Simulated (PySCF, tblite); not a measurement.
# C₃H₁₁AsOSi₂: geometry, infrared bands and NMR shifts

Aim: predict the infrared bands and NMR shifts of C₃H₁₁AsOSi₂ (`C[Si@@H]([AsH2])[C@H]([SiH3])C=O`).

Computed with tblite 0.8.0 and PySCF 2.14.0, with density-fitted response routines of our own, on a single molecule in the gas phase. Atoms count from 0, in the outputs and in this text.

### Step 1. The molecule as given

18 atoms, charge 0, multiplicity 1; geometry from: force field or distance geometry start.

Bonds of the start (Å): C0–Si1 1.87, Si1–As2 2.34, Si1–C3 1.87, C3–Si4 1.88, C3–C5 1.49, C5–O6 1.22, C0–H7 1.11, C0–H8 1.11, C0–H9 1.12, Si1–H10 1.46, As2–H11 1.57, As2–H12 1.55, C3–H13 1.11, Si4–H14 1.47, Si4–H15 1.47, Si4–H16 1.47, C5–H17 1.08.

### Step 2. Relaxing the molecule with GFN2-xTB

Job settings and geometry (Å):

```
{"job": {"kind": "relax", "xc": "GFN2-xTB", "basis": "xTB"}, "charge": 0, "multiplicity": 1}
C      1.517600     1.643600     0.380400
Si     0.852100    -0.021300    -0.143500
As     1.736200    -1.644100     1.293400
C     -1.018000    -0.022500    -0.047400
Si    -1.689700    -1.675500    -0.631700
C     -1.601000     1.097900    -0.843600
O     -1.404000     1.182400    -2.048900
H      1.128500     2.429000    -0.304300
H      2.622500     1.634300     0.344700
H      1.171300     1.868500     1.419900
H      1.279800    -0.308800    -1.514400
H      1.346000    -0.805500     2.556500
H      3.154200    -1.017100     1.220400
H     -1.304900     0.094800     1.022100
H     -1.274300    -1.889700    -2.029200
H     -1.176000    -2.758000     0.220500
H     -3.155800    -1.653900    -0.561400
H     -2.193300     1.852100    -0.345100
```

Started as:

```sh
$ OMP_NUM_THREADS=1 python probes_run.py task.json out
```

One launch serves the whole session: the jobs run in the order shown.

Standard output:

```text
step      E/eV     max force
  0    -595.51824    2.196
  1    -595.63827    1.633
  2    -595.67626    0.857
  3    -595.69913    0.327
  4    -595.72389    0.383
  5    -595.73261    0.384
  6    -595.74342    0.234
  7    -595.74645    0.136
  8    -595.74819    0.134
  9    -595.74964    0.117
 10    -595.75125    0.126
 11    -595.75251    0.081
 12    -595.75346    0.062
 13    -595.75428    0.067
 14    -595.75532    0.110
 15    -595.75661    0.126
 16    -595.75788    0.102
 17    -595.75884    0.069
 18    -595.75951    0.054
 19    -595.76000    0.055
 20    -595.76039    0.047
 21    -595.76069    0.042
 22    -595.76096    0.047
 23    -595.76128    0.061
 24    -595.76168    0.058
 25    -595.76210    0.059
 26    -595.76243    0.049
 27    -595.76265    0.029
 28    -595.76283    0.028
 29    -595.76297    0.030
 30    -595.76309    0.031
 31    -595.76319    0.024
 32    -595.76328    0.026
 33    -595.76338    0.029
 34    -595.76348    0.027
 35    -595.76357    0.027
 36    -595.76367    0.026
 37    -595.76377    0.026
 38    -595.76388    0.031
 39    -595.76400    0.028
 40    -595.76414    0.024
 41    -595.76427    0.026
 42    -595.76441    0.028
 43    -595.76454    0.034
 44    -595.76464    0.029
 45    -595.76472    0.020
 46    -595.76476    0.018
 47    -595.76480    0.018
 48    -595.76482    0.017
 49    -595.76485    0.016
 50    -595.76488    0.016
 51    -595.76492    0.019
 52    -595.76497    0.018
 53    -595.76502    0.021
 54    -595.76508    0.023
 55    -595.76514    0.020
 56    -595.76521    0.025
 57    -595.76527    0.025
 58    -595.76533    0.019
 59    -595.76540    0.025
 60    -595.76552    0.031
 61    -595.76572    0.038
 62    -595.76601    0.044
 63    -595.76629    0.052
 64    -595.76650    0.054
 65    -595.76675    0.076
 66    -595.76700    0.036
 67    -595.76733    0.043
 68    -595.76756    0.058
 69    -595.76787    0.062
 70    -595.76817    0.058
 71    -595.76853    0.044
 72    -595.76887    0.062
 73    -595.76908    0.075
 74    -595.76943    0.074
 75    -595.76972    0.057
 76    -595.77009    0.053
 77    -595.77029    0.032
 78    -595.77055    0.051
 79    -595.77074    0.071
 80    -595.77090    0.039
 81    -595.77118    0.034
 82    -595.77172    0.055
 83    -595.77240    0.064
 84    -595.77317    0.069
 85    -595.77369    0.078
 86    -595.77370    0.182
 87    -595.77420    0.044
 88    -595.77435    0.046
 89    -595.77461    0.063
 90    -595.77478    0.067
 91    -595.77506    0.059
 92    -595.77534    0.059
 93    -595.77562    0.050
 94    -595.77581    0.052
 95    -595.77597    0.037
 96    -595.77613    0.061
 97    -595.77627    0.048
 98    -595.77642    0.077
 99    -595.77664    0.040
100    -595.77691    0.039
101    -595.77707    0.035
102    -595.77720    0.061
103    -595.77731    0.024
104    -595.77747    0.042
105    -595.77764    0.035
106    -595.77784    0.047
107    -595.77801    0.043
108    -595.77821    0.029
109    -595.77842    0.025
110    -595.77862    0.030
111    -595.77879    0.048
112    -595.77892    0.072
113    -595.77908    0.082
114    -595.77935    0.114
115    -595.77969    0.044
116    -595.78001    0.070
117    -595.78019    0.028
118    -595.78029    0.025
119    -595.78035    0.025
120    -595.78055    0.036
121    -595.78076    0.035
122    -595.78099    0.038
123    -595.78116    0.034
124    -595.78134    0.038
125    -595.78155    0.041
126    -595.78181    0.041
127    -595.78200    0.030
128    -595.78210    0.033
129    -595.78218    0.031
130    -595.78227    0.028
131    -595.78239    0.033
132    -595.78251    0.027
133    -595.78258    0.014
134    -595.78261    0.012
135    -595.78263    0.011
136    -595.78265    0.012
137    -595.78267    0.012
138    -595.78268    0.014
139    -595.78269    0.013
140    -595.78271    0.010
```

Along the way: (not every step is listed)

```csv
step,energy from step 0 (eV),largest force (eV/Å)
0,0.0000,2.1957
1,-0.1200,1.6335
2,-0.1580,0.8566
3,-0.1809,0.3274
4,-0.2056,0.3828
5,-0.2144,0.3841
6,-0.2252,0.2337
7,-0.2282,0.1357
8,-0.2300,0.1337
20,-0.2422,0.0473
32,-0.2450,0.0257
44,-0.2464,0.0286
56,-0.2470,0.0246
68,-0.2493,0.0582
80,-0.2527,0.0390
92,-0.2571,0.0586
104,-0.2592,0.0420
116,-0.2618,0.0699
128,-0.2639,0.0330
135,-0.2644,0.0115
136,-0.2644,0.0118
137,-0.2644,0.0122
138,-0.2644,0.0140
139,-0.2645,0.0132
140,-0.2645,0.0098
```

Distances of close pairs at the start and the end, largest changes first:

```csv
bond,before (Å),after (Å),change (Å)
As2–H11,1.566,1.504,-0.062
Si1–C3,1.873,1.932,+0.059
As2–H12,1.552,1.502,-0.050
C0–Si1,1.868,1.911,+0.043
C3–C5,1.493,1.456,-0.037
C3–Si4,1.877,1.909,+0.031
C0–H9,1.119,1.088,-0.031
C5–H17,1.081,1.109,+0.029
```

The final coordinates are the input of the step that follows.

### Step 3. Harmonic vibrations with GFN2-xTB

Job settings and geometry (Å):

```
{"job": {"kind": "ir", "xc": "GFN2-xTB", "basis": "xTB"}, "charge": 0, "multiplicity": 1}
C      1.490460     1.752310     0.412670
Si     0.896337     0.023321    -0.143106
As     1.759101    -1.732115     1.140134
C     -1.027406    -0.047575     0.016573
Si    -1.713725    -1.701505    -0.644944
C     -1.549162     1.004224    -0.845205
O     -1.872183     0.816299    -1.995887
H      1.148258     2.536155    -0.256702
H      2.576600     1.787870     0.433356
H      1.137520     1.991897     1.413425
H      1.240823    -0.133732    -1.568772
H      1.328484    -1.072228     2.420771
H      3.082309    -1.031826     1.261579
H     -1.267048     0.140468     1.064466
H     -1.069106    -2.066847    -1.902375
H     -1.390357    -2.711180     0.378852
H     -3.160388    -1.568815    -0.792587
H     -1.619276     2.019594    -0.403906
```

Standard output:

```text
mode    cm-1     km/mol
  1      23.4      1.83
  2      62.2      1.70
  3      71.3      9.19
  4      82.0      0.64
  5     115.2      0.40
  6     122.9      4.85
  7     144.2      1.88
  8     153.2      4.95
  9     154.8      6.85
 10     196.2      3.25
 11     239.6      1.80
 12     359.4      2.27
 13     503.1     31.87
 14     514.7     21.87
 15     576.1    102.89
 16     593.6    118.25
 17     603.2     47.38
 18     650.3     10.12
 19     680.7     37.37
 20     690.0     68.06
 21     733.5     72.77
 22     762.4     94.66
 23     777.5    291.60
 24     785.1    269.25
 25     792.3     83.42
 26     811.4    205.39
 27     817.7     95.62
 28     926.5     13.85
 29    1010.5    161.79
 30    1023.6    184.94
 31    1064.4     25.50
 32    1225.1    139.63
 33    1361.3     14.01
 34    1374.2     27.04
 35    1474.6      1.34
 36    1479.6      2.04
 37    1714.7    408.24
 38    1900.0    632.50
 39    1914.8    629.59
 40    2155.2    228.21
 41    2170.8    383.19
 42    2295.4    187.74
 43    2298.8    376.98
 44    2729.7    165.27
 45    2943.2     37.46
 46    3015.8     22.52
 47    3028.7     19.18
 48    3036.1     13.40
```

The strongest bands and the atoms that carry them (share of the mass-weighted mode):

```csv
cm⁻¹,km/mol,atoms
778,291.6,"H15 36 %, H14 28 %, H16 26 %"
785,269.2,"H15 38 %, H14 32 %"
1715,408.2,"C5 60 %, O6 38 %"
1900,632.5,H11 95 %
1915,629.6,H12 95 %
2155,228.2,H10 92 %
2171,383.2,H15 92 %
2299,377.0,"H14 65 %, H16 31 %"
```

### Step 4. Shielding tensors: PBE0/pcSseg-1

Settings changed since step 3:

```diff
@@ -1,2 +1,2 @@
-{"job": {"kind": "ir", "xc": "GFN2-xTB", "basis": "xTB"}, "charge": 0, "multiplicity": 1}
+{"job": {"kind": "nmr", "xc": "PBE0", "basis": "pcSseg-1"}, "charge": 0, "multiplicity": 1}
 C      1.490460     1.752310     0.412670
```

Method: GIAO PBE0/pcSseg-1 NMR shielding, non-relativistic, gas phase.

Standard output:

```text
coarse grid: 68072 points
cycle   1  E = -3009.8560385631  dE = -2.612e-01  |g| = 1.044e+00  |ddm| = 3.877e+00
cycle   2  E = -3009.4377789705  dE =  4.183e-01  |g| = 1.707e+00  |ddm| = 2.673e+00
cycle   3  E = -3009.9782469916  dE = -5.405e-01  |g| = 3.929e-01  |ddm| = 2.324e+00
cycle   4  E = -3010.0051632956  dE = -2.692e-02  |g| = 9.143e-02  |ddm| = 3.449e-01
cycle   5  E = -3010.0067714895  dE = -1.608e-03  |g| = 2.652e-02  |ddm| = 1.127e-01
cycle   6  E = -3010.0069689362  dE = -1.974e-04  |g| = 5.709e-03  |ddm| = 3.747e-02
cycle   7  E = -3010.0069766964  dE = -7.760e-06  |g| = 1.873e-03  |ddm| = 7.535e-03
final grid: 140856 points
cycle   8  E = -3010.0071077802  dE =  8.004e-07  |g| = 2.842e-03  |ddm| = 5.231e-03
cycle   9  E = -3010.0071046984  dE =  3.082e-06  |g| = 4.954e-03  |ddm| = 6.261e-03
cycle  10  E = -3010.0071094305  dE = -4.732e-06  |g| = 6.791e-04  |ddm| = 4.062e-03
cycle  11  E = -3010.0071095389  dE = -1.084e-07  |g| = 4.912e-05  |ddm| = 6.475e-04
cycle  12  E = -3010.0071095394  dE = -5.275e-10  |g| = 1.084e-05  |ddm| = 5.677e-05
converged SCF energy = -3010.0071095394

GIAO shielding tensors (ppm)
atom      isotropic    diamagn.    paramagn.     s11        s22        s33       span
  0 C      182.108     254.682     -72.574    174.712    180.168    191.443     16.731
  1 Si     353.178     881.273    -528.096    325.424    349.548    384.561     59.137
  2 As    1950.410    2879.548    -929.137   1816.573   1974.181   2060.477    243.903
  3 C      149.781     262.214    -112.433    117.417    144.241    187.686     70.269
  4 Si     425.215     880.224    -455.009    401.206    418.468    455.972     54.766
  5 C      -22.102     251.538    -273.639   -123.219    -44.898    101.812    225.031
  6 O     -336.483     398.918    -735.401   -920.510   -429.495    340.556   1261.065
  7 H       30.814      31.382      -0.568     25.628     28.336     38.478     12.850
  8 H       31.295      30.193       1.102     26.449     29.231     38.206     11.757
  9 H       31.205      32.108      -0.904     27.412     29.314     36.889      9.477
 10 H       27.049      30.427      -3.378     24.185     25.225     31.738      7.553
 11 H       30.033      31.020      -0.986     23.134     25.303     41.662     18.528
 12 H       29.948      30.060      -0.112     22.637     24.598     42.610     19.973
 13 H       29.649      35.066      -5.416     27.534     28.919     32.496      4.962
 14 H       27.524      29.423      -1.899     24.603     25.857     32.111      7.507
 15 H       27.866      29.681      -1.815     23.409     28.468     31.721      8.312
 16 H       27.795      28.894      -1.098     24.185     25.285     33.915      9.729
 17 H       21.468      30.096      -8.627     17.813     20.492     26.100      8.288
```

Wall time 96 s (1 thread of Intel Xeon at 2.50GHz, shared host); peak memory 0.91 GiB.

The references, computed at this level on geometries of the same kind, shield at (ppm): 1H TMS 31.72, 13C TMS 186.9, 29Si TMS 349.2, 17O H2O 336.1, 75As AsH3 1989. Their shielding less the atom's gives the shift. The references are single molecules in the gas phase, so shifts against H2O, NH3, PH3, H3PO4 or CFCl3 are not on the usual liquid scales and can be off by tens of ppm. Shifts against hydride references such as AlH4− lie on their own scale. Atoms listed in one row are averaged.

```csv
atoms,environment,σ (ppm),δ (ppm)
C5,aldehyde carbonyl carbon,-22.1,209.0
C3,"sp3 CH bonded to 2 Si, α to a carbonyl",149.8,37.1
C0,methyl carbon bonded to Si,182.1,4.8
H17,hydrogen on an aldehyde carbonyl carbon,21.47,10.25
H10,"hydrogen on a silicon bonded to 2 C, As",27.05,4.67
"H14, H15, H16",hydrogen on a silicon bonded to C,27.73,3.99
H13,"hydrogen on an sp3 CH bonded to 2 Si, α to a carbonyl",29.65,2.07
"H11, H12",hydrogen on an arsenic bonded to Si,29.99,1.73
"H7, H8, H9",hydrogen on a methyl carbon bonded to Si,31.10,0.61
Si1,"silicon bonded to 2 C, As, H",353.2,-4.0
Si4,"silicon bonded to C, 3 H",425.2,-76.1
As2,"arsenic bonded to Si, 2 H",1950,38
O6,aldehyde oxygen,-336.5,672.6
```

The run also stored atomic charges by several schemes (e):

```
atoms  Mulliken    IAO  Hirshfeld  ESP fit
   C0     -0.62  -0.71      -0.21    -0.77
  Si1      0.71   0.72       0.31     0.55
  As2     -0.33  -0.04       0.05    -0.25
   C3     -0.84  -0.69      -0.20    -0.26
  Si4      0.53   0.60       0.29     0.27
   C5      0.27   0.26       0.12     0.36
   O6     -0.37  -0.41      -0.22    -0.44
```

Mayer bond orders: C0–Si1 0.96, Si1–As2 0.95, Si1–C3 0.80, C3–Si4 0.83, C3–C5 1.01, C5–O6 1.93.

### Step 5. Summary of results

| quantity | value |
| --- | --- |
| strongest single infrared mode (GFN2-xTB) | 1900 cm⁻¹, 632 km/mol |
| zero-point energy (GFN2-xTB) | 74.6 kcal/mol |
| 13C shifts against TMS (PBE0/pcSseg-1) | 209.0, 37.1, 4.8 ppm |
| 1H shifts against TMS (PBE0/pcSseg-1, means over atoms taken as alike) | 10.25, 4.67, 3.99, 2.07, 1.73, 0.61 ppm |
| 29Si shifts against TMS (PBE0/pcSseg-1) | -4.0, -76.1 ppm |
| 75As shifts against AsH3 (PBE0/pcSseg-1) | 38 ppm |
| 17O shifts against H2O (PBE0/pcSseg-1) | 672.6 ppm |

**Reading.** The optimisation took 140 steps and gained 0.264 eV; among the close pairs (by a distance rule), As2–H11 changed most, from 1.566 to 1.504 Å. No mode is imaginary among the 48: a minimum at this level. The strongest single mode, at 1900 cm⁻¹, moves mainly H11. GFN2-xTB is a fitted tight-binding method: band positions and strengths are rough. Its intensities can rank the bands wrongly. C5 (aldehyde carbonyl carbon) lies farthest downfield among carbon, at 209.0 ppm; low-lying n→π* states of the double bond to the heteroatom give a large paramagnetic term (-274 ppm). H17 (hydrogen on an aldehyde carbonyl carbon) lies farthest downfield among hydrogen, at 10.25 ppm; the formyl region, downfield of aromatic protons. At PBE0/pcSseg-1: The widest tensor belongs to O6: span 1261 ppm, with a paramagnetic part of -735 ppm. Spin-orbit coupling is left out, which matters for shieldings and couplings at and beside the heavy atoms.
